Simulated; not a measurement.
# Mn2S3: one candidate structure

Aim: relax Mn2S3 from this start, tetradymite type (R-3m, No. 166), and see where it ends.

Program: an electronic-structure code. Level of theory: DFT PBE, scalar-relativistic, plane waves, PAW. These are calculated values, not measurements.

### 1 Starting point

The structure is trigonal, space group R-3m (No. 166). Conventional cell: a = 3.565 Å, b = 3.565 Å, c = 24.786 Å, α = 90.00°, β = 90.00°, γ = 120.00°. Around Mn (site symmetry 3m) lie 6 S at 2.50 to 2.64 Å. S (site symmetry -3m) has 6 Mn at 2.64 Å as nearest neighbours. S (site symmetry 3m) has 3 Mn at 2.50 Å as nearest neighbours.

Coordinates:

```
CELL_PARAMETERS angstrom
1.78231 1.02902 8.26192
-1.78231 1.02902 8.26192
0.00000 -2.05804 8.26192
ATOMIC_POSITIONS crystal
Mn 0.40000 0.40000 0.40000
Mn 0.60000 0.60000 0.60000
S 0.00000 0.00000 0.00000
S 0.20950 0.20950 0.20950
S 0.79050 0.79050 0.79050
```

### 2 Quick check of gap, pressure and forces

input.yaml

```yaml
crystal:
  lattice:
    - [1.7823120041, 1.0290183154, 8.261920227]
    - [-1.7823120041, 1.0290183154, 8.261920227]
    - [0.0, -2.0580366307, 8.261920227]
  atoms:
    - { symbol: Mn, position: [0.4, 0.4, 0.4], spin: 4.0 }
    - { symbol: Mn, position: [0.6, 0.6, 0.6], spin: 4.0 }
    - { symbol: S, position: [0.0, 0.0, 0.0] }
    - { symbol: S, position: [0.2095, 0.2095, 0.2095] }
    - { symbol: S, position: [0.7905, 0.7905, 0.7905] }
basis:
  ecutwfc: 420
kpoints:
  mp_grid: { grid: [6, 6, 6] }
hamiltonian:
  xc: pbe
scf:
  occupations: { method: gaussian, width: 0.1 }
  lower_state_search: "off"
output:
  forces: true
  stress: true
  eigenvalues: true
  populations: true
magnetization:
  spin_polarized: true
```

Command:

```sh
$ dft run input.yaml --threads 1 --pin off --max-ram 2560MiB --backend cpu --events-out ev --progress --plain --runs-dir out
```

Log, cut to the lines that bear on the results:

```text
[...]
SCF converged after 13 iterations
Magnetization: 7.9939 μB (27.9970 up, 20.0030 down)
Absolute magnetization: 8.5975 μB (∫|ρ↑−ρ↓|, with the PAW one-centre terms)
Spin contamination: 0.3674 ħ² per cell (⟨S²⟩ above its minimum at these occupations)
Per-site moments (μB) at R_I (Å): [(3.8046358448316253, 1.030686794407524), (3.804635844831627, 1.030686794407524), (0.01901013160720169, 1.08870994628259), (-0.11989384156675015, 1.030686794407524), (-0.11989384156675034, 1.030686794407524)]
Free energy (F): -10505.725065 eV
[...]
E sigma→0 (E₀):  -10505.718450 eV
Entropy (-TS):   -0.013229 eV (-2.646 meV/atom)
Fermi energy:    8.868547 eV
[...]
  atom   2  Mn     0.00000000    -0.00000000    -0.58578306
  atom   3  S      0.00000000     0.00000000    -0.00000000
  atom   4  S      0.00000000     0.00000000     1.70074733
  atom   5  S     -0.00000000    -0.00000000    -1.70074733
[...]
--- Stress (GPa, compression-positive) ---
       -6.028617       0.000000       0.000000
        0.000000      -6.028617      -0.000000
        0.000000      -0.000000      -8.538467
  P = ⅓ Tr σ = -6.8652 GPa (-68.652 kbar)
--- Band table (eV; the first three rows and the last of 64) ---
[...]
--- Löwdin populations: 5 sites ---
  site symbol       q [e]    m [muB]
     0     Mn     14.0079     4.0795
     1     Mn     14.0079     4.0795
     2      S      6.7509     0.0360
     3      S      6.4459    -0.1353
     4      S      6.4459    -0.1353
  spilling = 0.007116 (of n_electrons = 48.000000)
```

It took 20 s on 1 thread of Intel Xeon Platinum 8259CL at 2.50GHz (Skylake/Cascade Lake), shared host; peak memory 0.49 GiB.

Per atom:

```tsv
atom	moment in the atom's sphere (μB)	Löwdin electrons
Mn1	3.80	14.01
Mn2	3.80	14.01
S3	0.02	6.75
S4	-0.12	6.45
S5	-0.12	6.45
```

The Löwdin counts miss 0.34 of the 48 electrons, which the atomic orbitals do not span, so they are no charges.

Read-out: pressure -6.9 GPa, largest force 1.70 eV/Å, gap on this mesh none (metal). With stress or forces this large, a rough relaxation on a coarse mesh goes ahead of the careful one.

### 3 Rough relaxation on the coarse mesh

input.yaml

```yaml
crystal:
  lattice:
    - [1.7823120041, 1.0290183154, 8.261920227]
    - [-1.7823120041, 1.0290183154, 8.261920227]
    - [0.0, -2.0580366307, 8.261920227]
  atoms:
    - { symbol: Mn, position: [0.4, 0.4, 0.4], spin: 4.19 }
    - { symbol: Mn, position: [0.6, 0.6, 0.6], spin: 4.19 }
    - { symbol: S, position: [0.0, 0.0, 0.0] }
    - { symbol: S, position: [0.2095, 0.2095, 0.2095], spin: -0.13 }
    - { symbol: S, position: [0.7905, 0.7905, 0.7905], spin: -0.13 }
basis:
  ecutwfc: 420
kpoints:
  mp_grid: { grid: [6, 6, 6] }
hamiltonian:
  xc: pbe
scf:
  occupations: { method: gaussian, width: 0.1 }
  lower_state_search: "off"
output:
  forces: true
  stress: true
  eigenvalues: true
  populations: true
magnetization:
  spin_polarized: true
relax:
  adjacent_minimum: "off"
  f_tol: 0.04
  max_steps: 70
  cell: { stress_tol: 0.4 }
```

Command:

```sh
$ dft run input.yaml --threads 1 --pin off --max-ram 2560MiB --backend cpu --events-out ev --progress --plain --runs-dir out
```

Log:

```text
Warning: RAYON_NUM_THREADS=1 ignored (pool sized by the plan → 1); use --threads N
basis.fft_grid_basis auto: the FFT boxes are laid along the combinations [[1, 0, -1], [0, 1, -1], [0, 0, 1]] of the cell's own vectors, 3.565, 3.565 and 8.514 Å long. The dense box has 24×24×60 points. Along the cell's own vectors, as sized, it would have 60×60×60, 6.25 times as many. Of the 12 symmetry operations that the crystal satisfies within crystal.symmetry.tolerance (time reversal apart; of a slab, those that keep its plane) the dense box along the cell's own vectors carries 12, and the one as laid loses 8 of those. basis.fft_grid_basis: typed keeps the cell's own vectors: state it where this run's energies or levels are differenced outside the engine with another run's, or held beside a run that keeps those vectors.
Engine: dft, x86_64-unknown-linux-gnu
Pseudopotentials: kind: paw
Pseudopotential: Mn, paw, valence charge 15, recommended cutoff 420 eV (normal), Mn.paw
Pseudopotential: S, paw, valence charge 6, recommended cutoff 420 eV (normal), S.paw
Functional definition: PBE
  parameter kappa = 0.804
  parameter beta = 0.06672455060314922
  exchange = pbe_x(kappa = kappa, mu = beta*pi^2/3)
  correlation = pbe_c(beta = beta)
Crystal: 5 atoms, lattice volume = 90.916 Å³
Basis set: ecut = 420 eV, 1785 PW (Γ), FFT grids on a1−a3, a2−a3, a3, exchange–correlation on 48×48×120 points (8 copies of the dense FFT grid, shifted against one another)
Bands: 34, of which v1, the nominal top of the filled ones, is band 24 counted from 1 (23 counted from 0)
Symmetry: 12 space group operations
Space group: R-3m (ITA 166), of the structure as read, at distance tolerance 4.5e-5 Å
Magnetic group: BNS 166.97 (UNI 1327), of the structure as read, at distance tolerance 4.5e-5 Å
k-points: 32 of 216
Non-local potential: Mn, projectors of the file, l = 0: 3, l = 1: 2, l = 2: 3, l = 3: 1
Non-local potential: S, projectors of the file, l = 0: 2, l = 1: 2, l = 2: 2
PAW form: soft (Blöchl's): semilocal exchange-correlation on the pseudo side does not see the compensation charge
PAW one-centre angular grid: Mn, 590 points (default); XC on 64 Gauss nodes
PAW one-centre angular grid: S, 110 points (default); XC on 64 Gauss nodes
Initial density: superposition of atomic densities (chi_scale 0.1, normalization cell, long waves kept (reshape's long-wave potential 0.56 eV rms))
Starting moments: Σ|m| = 8.64 μB on 4 of 5 sites
Initial wavefunctions: pseudopotential atomic-orbital guess
Functional: x = pbe(κ = 0.804, μ = 0.2195149727645171), c = pbe(β = 0.06672455060314922)
SCF iter   1: F=—  HF=-10513.752149 eV  |F-HF|=—  |Δ(HF+E_count)|=         —  Δρ=2.49e-1 (↑7.59e-2 ↓2.49e-1)  dr2=1.55e2  dr2_m=7.59e0  M=4.166 μB ∫|m|=4.831 μB  β_m=0.30  ethr=3.10e-3  ⟨swp⟩=5.6  Hψ=8194  notcnv=0
preconditioner: auto → Kerker (q_TF=auto, 2.453 Å⁻¹)  [metal: Δε(μ)=0.008 eV  Ē_g=7.822 eV  σ=0.100 eV  W_gap=0.05  n_scr=30 (ndim 8)  ℏωp=22.0 eV  f_vac=0.000  D(μ)=7.16/eV (n_scr^D=74)]
spin=Collinear: Kerker preconditioning applied to the charge; magnetization (m = ρ↑ − ρ↓) channel mixes plain (no charge-response kernel on spin).
SCF iter   2: F=—  HF=-10507.895689 eV  |F-HF|=—  |Δ(HF+E_count)|=    5.86e0  Δρ=7.76e-2 (↑7.76e-2 ↓6.95e-2)  dr2=1.45e1  dr2_m=2.79e-1  M=7.679 μB ∫|m|=7.925 μB  β_m=0.30  ethr=3.10e-3  ⟨swp⟩=4.0  Hψ=5745  notcnv=0  defer=189
SCF iter   3: F=—  HF=-10505.782996 eV  |F-HF|=—  |Δ(HF+E_count)|=    2.11e0  Δρ=3.48e-2 (↑1.86e-2 ↓3.48e-2)  dr2=2.05e0  dr2_m=2.27e-1  M=7.667 μB ∫|m|=8.133 μB  β_m=1.00  ethr=3.10e-3  ⟨swp⟩=3.2  Hψ=5007  notcnv=0  defer=158
SCF iter   4: F=—  HF=-10506.133482 eV  |F-HF|=—  |Δ(HF+E_count)|=   3.50e-1  Δρ=3.81e-2 (↑3.81e-2 ↓2.90e-2)  dr2=5.82e0  dr2_m=2.51e-2  M=7.377 μB ∫|m|=8.067 μB  β_m=0.30  ethr=3.10e-3  ⟨swp⟩=3.0  Hψ=4987  notcnv=0  defer=166
SCF iter   5: F=—  HF=-10505.652558 eV  |F-HF|=—  |Δ(HF+E_count)|=   4.81e-1  Δρ=1.52e-2 (↑9.40e-3 ↓1.52e-2)  dr2=1.74e-1  dr2_m=1.04e-1  M=7.943 μB ∫|m|=8.458 μB  β_m=0.30  ethr=3.10e-3  ⟨swp⟩=3.4  Hψ=3928  notcnv=0  defer=164
SCF iter   6: F=—  HF=-10505.687225 eV  |F-HF|=—  |Δ(HF+E_count)|=   3.47e-2  Δρ=1.34e-2 (↑3.46e-3 ↓1.34e-2)  dr2=1.44e-1  dr2_m=4.82e-2  M=7.961 μB ∫|m|=8.487 μB  β_m=0.30  ethr=3.62e-4  ⟨swp⟩=2.6  Hψ=3910  notcnv=0  defer=155
SCF iter   7: F=—  HF=-10505.698050 eV  |F-HF|=—  |Δ(HF+E_count)|=   1.08e-2  Δρ=1.05e-2 (↑1.05e-2 ↓3.45e-3)  dr2=8.64e-2  dr2_m=3.67e-2  M=7.921 μB ∫|m|=8.479 μB  β_m=1.00  ethr=3.01e-4  ⟨swp⟩=2.5  Hψ=3548  notcnv=0  defer=155
SCF iter   8: F=—  HF=-10505.697501 eV  |F-HF|=—  |Δ(HF+E_count)|=   5.49e-4  Δρ=3.99e-3 (↑3.99e-3 ↓1.11e-3)  dr2=3.29e-2  dr2_m=2.41e-3  M=7.958 μB ∫|m|=8.523 μB  β_m=1.00  ethr=1.80e-4  ⟨swp⟩=2.0  Hψ=2702  notcnv=0  defer=154
SCF iter   9: F=—  HF=-10505.707278 eV  |F-HF|=—  |Δ(HF+E_count)|=   9.78e-3  Δρ=1.70e-3 (↑1.70e-3 ↓5.21e-4)  dr2=3.00e-3  dr2_m=8.10e-4  M=7.979 μB ∫|m|=8.548 μB  β_m=0.30  ethr=6.85e-5  ⟨swp⟩=1.5  Hψ=2256  notcnv=0  defer=154
Mixer restart at iter 9: flushing history
spin-set hold released at iteration 9 (site moments contracting): the magnetisation degrees of freedom join the quasi-Newton model from the next iteration; the mixer history was flushed
SCF iter  10: F=—  HF=-10505.715772 eV  |F-HF|=—  |Δ(HF+E_count)|=   8.49e-3  Δρ=9.97e-4 (↑9.97e-4 ↓9.43e-4)  dr2=3.04e-4  dr2_m=7.08e-4  M=7.986 μB ∫|m|=8.560 μB  β_m=0.65  ethr=6.25e-6  ⟨swp⟩=1.2  Hψ=2166  notcnv=0  defer=154
SCF iter  11: F=—  HF=-10505.725933 eV  |F-HF|=—  |Δ(HF+E_count)|=   1.02e-2  Δρ=2.11e-3 (↑2.11e-3 ↓6.52e-4)  dr2=7.09e-3  dr2_m=4.59e-4  M=7.990 μB ∫|m|=8.584 μB  β_m=0.55  ethr=6.34e-7  ⟨swp⟩=2.2  Hψ=3958  notcnv=0  defer=154
SCF iter  12: F=—  HF=-10505.725010 eV  |F-HF|=—  |Δ(HF+E_count)|=   9.23e-4  Δρ=4.09e-4 (↑1.61e-4 ↓4.09e-4)  dr2=1.35e-4  dr2_m=6.33e-5  M=7.994 μB ∫|m|=8.594 μB  β_m=0.68  ethr=6.34e-7  ⟨swp⟩=2.0  Hψ=3890  notcnv=0  defer=154
SCF iter  13: F=—  HF=-10505.725053 eV  |F-HF|=—  |Δ(HF+E_count)|=   4.29e-5  Δρ=1.03e-4 (↑1.03e-4 ↓7.29e-5)  dr2=1.05e-5  dr2_m=5.35e-6  M=7.994 μB ∫|m|=8.596 μB  β_m=0.84  ethr=2.80e-7  ⟨swp⟩=1.8  Hψ=2524  notcnv=0  defer=154
SCF iter  14: F=—  HF=-10505.725065 eV  |F-HF|=—  |Δ(HF+E_count)|=   1.16e-5  Δρ=3.16e-5 (↑3.16e-5 ↓2.66e-5)  dr2=5.13e-6  dr2_m=1.49e-8  M=7.994 μB ∫|m|=8.598 μB  β_m=0.92  ethr=2.18e-8  ⟨swp⟩=2.3  Hψ=3023  notcnv=0  defer=154
SCF iter  15: F=—  HF=-10505.725065 eV  |F-HF|=—  |Δ(HF+E_count)|=   2.18e-9  Δρ=7.65e-6 (↑7.65e-6 ↓5.41e-6)  dr2=3.06e-7  dr2_m=2.53e-9  M=7.994 μB ∫|m|=8.598 μB  β_m=0.96  ethr=1.07e-8  ⟨swp⟩=2.0  Hψ=2609  notcnv=0  defer=154
SCF iter  16: F=-10505.725065 eV  HF=-10505.725065 eV  |F-HF|=8.40e-8  |Δ(HF+E_count)|=   4.21e-9  Δρ=4.25e-6 (↑2.99e-6 ↓4.25e-6)  dr2=9.96e-8  dr2_m=8.43e-10  M=7.994 μB ∫|m|=8.598 μB  ethr=2.08e-10  ⟨swp⟩=10.3  Hψ=10019  notcnv=0
SCF 1 converged in 16 iterations: F = -10505.725065 eV  dr2 = 9.96e-8
relax step   1: F+E_penalty+E_count = -10505.72506453 eV  Δ(F+E_penalty+E_count) = +0.000e0 eV  max|allowed force component| = 1.701e0 eV/Å  Δτ_max = 0.0000 Å  P = -6.865 GPa  Ω = 90.916 Å³  (16 SCF iters, dr2 threshold 1.00e-7 eV, accepted)
[... 17 lines left out ...]
relax step   2: F+E_penalty+E_count = -10506.21757924 eV  Δ(F+E_penalty+E_count) = -4.925e-1 eV  max|allowed force component| = 7.520e-1 eV/Å  Δτ_max = 0.1988 Å  P = -2.745 GPa  Ω = 88.601 Å³  energy of the carried Pulay correction = +4.144e-4 eV  (7 SCF iters, dr2 threshold 5.00e-7 eV, accepted)
[... 14 lines left out ...]
relax step   3: F+E_penalty+E_count = -10506.33973982 eV  Δ(F+E_penalty+E_count) = -1.222e-1 eV  max|allowed force component| = 2.796e-1 eV/Å  Δτ_max = 0.1790 Å  P = +1.446 GPa  Ω = 88.337 Å³  energy of the carried Pulay correction = +4.624e-4 eV  (8 SCF iters, dr2 threshold 5.00e-7 eV, accepted)
[... 15 lines left out ...]
relax step   4: F+E_penalty+E_count = -10506.36845336 eV  Δ(F+E_penalty+E_count) = -2.871e-2 eV  max|allowed force component| = 5.695e-2 eV/Å  Δτ_max = 0.0746 Å  P = -0.234 GPa  Ω = 92.327 Å³  energy of the carried Pulay correction = -2.476e-4 eV  (9 SCF iters, dr2 threshold 5.00e-7 eV, accepted)
[... 14 lines left out ...]
relax step   5: F+E_penalty+E_count = -10506.37418807 eV  Δ(F+E_penalty+E_count) = -5.735e-3 eV  max|allowed force component| = 9.453e-3 eV/Å  Δτ_max = 0.0276 Å  P = -0.059 GPa  Ω = 93.013 Å³  energy of the carried Pulay correction = -3.664e-4 eV  (8 SCF iters, dr2 threshold 5.00e-7 eV, accepted)
[... 13 lines left out ...]
relax step   6: F+E_penalty+E_count = -10506.37503558 eV  Δ(F+E_penalty+E_count) = -8.475e-4 eV  max|allowed force component| = 9.825e-3 eV/Å  Δτ_max = 0.0000 Å  P = -0.041 GPa  Ω = 93.013 Å³  stress off target by 1.80e-1 GPa  SCF on the basis re-selected at this cell (its energy is not comparable with the rows above)  (7 SCF iters)
basis re-selected at this cell: Δ(F+E_penalty+E_count) = -8.475e-4 eV, ΔP = +0.018 GPa vs the last step (what re-selecting the basis moved, of the pressure what is left beyond the Pulay correction that the steps carried, after the strain that the cell walked since its last selection, with what the two solves' SCF thresholds leave and, on support functions, any second-order correction that the steps lacked; it is no measure of the basis error at this ecutwfc). The dense FFT grid was sized anew with the basis: this SCF ran on 24×24×64 points, the steps before it on 24×24×60, so part of this shift can come from that change (see relax.cell in the input reference). This SCF's stress stands 1.80e-1 GPa from its target on what of the cell is left free (relax.cell.stress_tol is 4.00e-1 GPa) and its largest allowed force component is 9.82e-3 eV/Å (relax.f_tol is 4.00e-2 eV/Å): within both
SCF converged after 7 iterations
Magnetization: 7.6931 μB (27.8466 up, 20.1534 down)
Absolute magnetization: 7.9098 μB (∫|ρ↑−ρ↓|, with the PAW one-centre terms)
Spin contamination: 0.2100 ħ² per cell (⟨S²⟩ above its minimum at these occupations)
Per-site moments (μB) at R_I (Å): [(3.4568391283462523, 0.968259694392495), (3.4568391283462536, 0.9682596943924954), (0.017715931449676304, 1.0507697081703697), (-0.011514291096045327, 0.9682596943924954), (-0.011514291096046517, 0.968259694392495)]
Free energy (F): -10506.375036 eV
Harris-Foulkes:  -10506.375036 eV  (|F-HF|=1.22e-9)
Internal energy: -10506.357676 eV  (E = F + TS)
E sigma→0 (E₀):  -10506.366356 eV
Entropy (-TS):   -0.017360 eV (-3.472 meV/atom)
Fermi energy:    8.508547 eV
--- Per-component energies (eV) ---
  E_band       = -662.985405
  E_kinetic    = 920.116255
  E_local      = -6674.511902  (includes V_loc(G=0)·N_el)
  E_nonlocal   = 578.649907
  E_hartree    = 2840.137121
  E_xc         = -515.380029
  E_vxc        = -548.881476  (∫ρ·V_xc dr)
  E_paw        = -4405.932916  (= ΣΔE_a)
  E_vpaw       = -618.636254  (= ΣTr[D̂ρ^β])
  E_aug_tail   = -0.000013  (compensation charges beyond the density's cutoff)
  E_ewald      = -3249.436099
  E_smearing   = -0.017360  (= −TS)
  E_closure    = -0.000000  (closes the sum)
  Σ components = -10506.375036   (vs F -10506.375036, Δ=0.00e0)
--- Forces (eV/Å), atoms counted from 1 ---
  atom   1  Mn     0.00000000    -0.00000000    -0.00982456
  atom   2  Mn     0.00000000     0.00000000     0.00982456
  atom   3  S     -0.00000000     0.00000000     0.00000000
  atom   4  S      0.00000000     0.00000000     0.00181801
  atom   5  S      0.00000000    -0.00000000    -0.00181801
  max |Σ_I F_I| component: 2.31e-18 eV/Å
--- Stress (GPa, compression-positive) ---
       -0.151050       0.000000       0.000000
        0.000000      -0.151050       0.000000
        0.000000       0.000000       0.180228
  P = ⅓ Tr σ = -0.0406 GPa (-0.406 kbar)
--- Band table (eV; the first three rows and the last of 64) ---
  k-point 0 ↑: bands = ["-73.3860", "-73.3858", "-42.1175", "-42.1134", "-42.1126", "-42.1126", "-42.1122", "-42.1122", "-6.3772", "-4.9695", "-4.5399", "2.3096", "3.6590", "3.7104", "3.7104", "4.2682", "4.2682", "5.2861", "5.2861", "5.4756", "5.4756", "5.7792", "6.4181", "7.2991", "7.2991", "7.9253", "9.1056", "9.1056", "9.7917", "9.7917", "12.6539", "13.4243", "14.5060", "15.4498"]
[... 3 lines left out ...]
--- Relaxed structure (5 steps of the walk, 5 accepted, 1 SCFs on fresh bases) ---
  F+E_penalty+E_count = -10506.37503558 eV   max|allowed force component| = 9.825e-3 eV/Å   (the final SCF, on the basis selected at the relaxed cell)
  cell:  # Å, volume = 93.0127 Å³
    - [1.7412659204409713, 1.0053203479151804, 8.855668091486903]
    - [-1.7412659204409713, 1.0053203479151804, 8.855668091486903]
    - [-8.165672236731169e-34, -2.010640695776766, 8.855668091492987]
  atoms:
    - { symbol: Mn, position: [0.39220418986463057, 0.39220418986463057, 0.39220418986463057] }
    - { symbol: Mn, position: [0.6077958101353693, 0.6077958101353693, 0.6077958101353695] }
    - { symbol: S, position: [-5.0391872929021595e-19, -5.039187292902161e-19, -5.039187293110451e-19] }
    - { symbol: S, position: [0.22887025437394382, 0.22887025437394382, 0.2288702543739438] }
    - { symbol: S, position: [0.7711297456260561, 0.7711297456260561, 0.7711297456260561] }
--- Löwdin populations: 5 sites ---
  site symbol       q [e]    m [muB]
     0     Mn     14.0587     3.7548
     1     Mn     14.0587     3.7548
     2      S      6.6201     0.0203
     3      S      6.4510     0.0374
     4      S      6.4510     0.0374
  spilling = 0.007512 (of n_electrons = 48.000000)
```

Run time: 2 min. Hardware: 1 thread of Intel Xeon Platinum 8259CL at 2.50GHz (Skylake/Cascade Lake), shared host; peak memory 0.53 GiB.

The steps of the relaxation:

```csv
step,energy from step 1 (eV/cell),largest force component (eV/Å),pressure (GPa),volume (Å³)
1,0.0000,1.7007,-6.87,90.92
2,-0.4925,0.7520,-2.75,88.60
3,-0.6147,0.2796,1.45,88.34
4,-0.6434,0.0570,-0.23,92.33
5,-0.6491,0.0095,-0.06,93.01
6,-0.6500,0.0098,-0.04,93.01
```

Step 1 is the start. Step 6 repeats the geometry before it on a plane-wave basis chosen anew for that cell, so its energy need not be comparable with the rows above.

Lengths and angles in the start's conventional setting:

|  | before | after | change |
| --- | --- | --- | --- |
| a (Å) | 3.565 | 3.483 | -2.3 % |
| b (Å) | 3.565 | 3.483 | -2.3 % |
| c (Å) | 24.786 | 26.567 | +7.2 % |
| volume (Å³/atom) | 18.18 | 18.60 | +2.3 % |
| shortest distance (Å) | 2.499 | 2.347 | -6.1 % |
| space group (0.01 Å) | R-3m | R-3m | same |

The run keeps the 12 symmetry operations of the start, so it could not have lowered the symmetry.

Per atom:

```tsv
atom	moment in the atom's sphere (μB)	Löwdin electrons
Mn1	3.46	14.06
Mn2	3.46	14.06
S3	0.02	6.62
S4	-0.01	6.45
S5	-0.01	6.45
```

The Löwdin counts miss 0.36 of the 48 electrons, which the atomic orbitals do not span, so they are no charges.

[end of part 1 of 3]
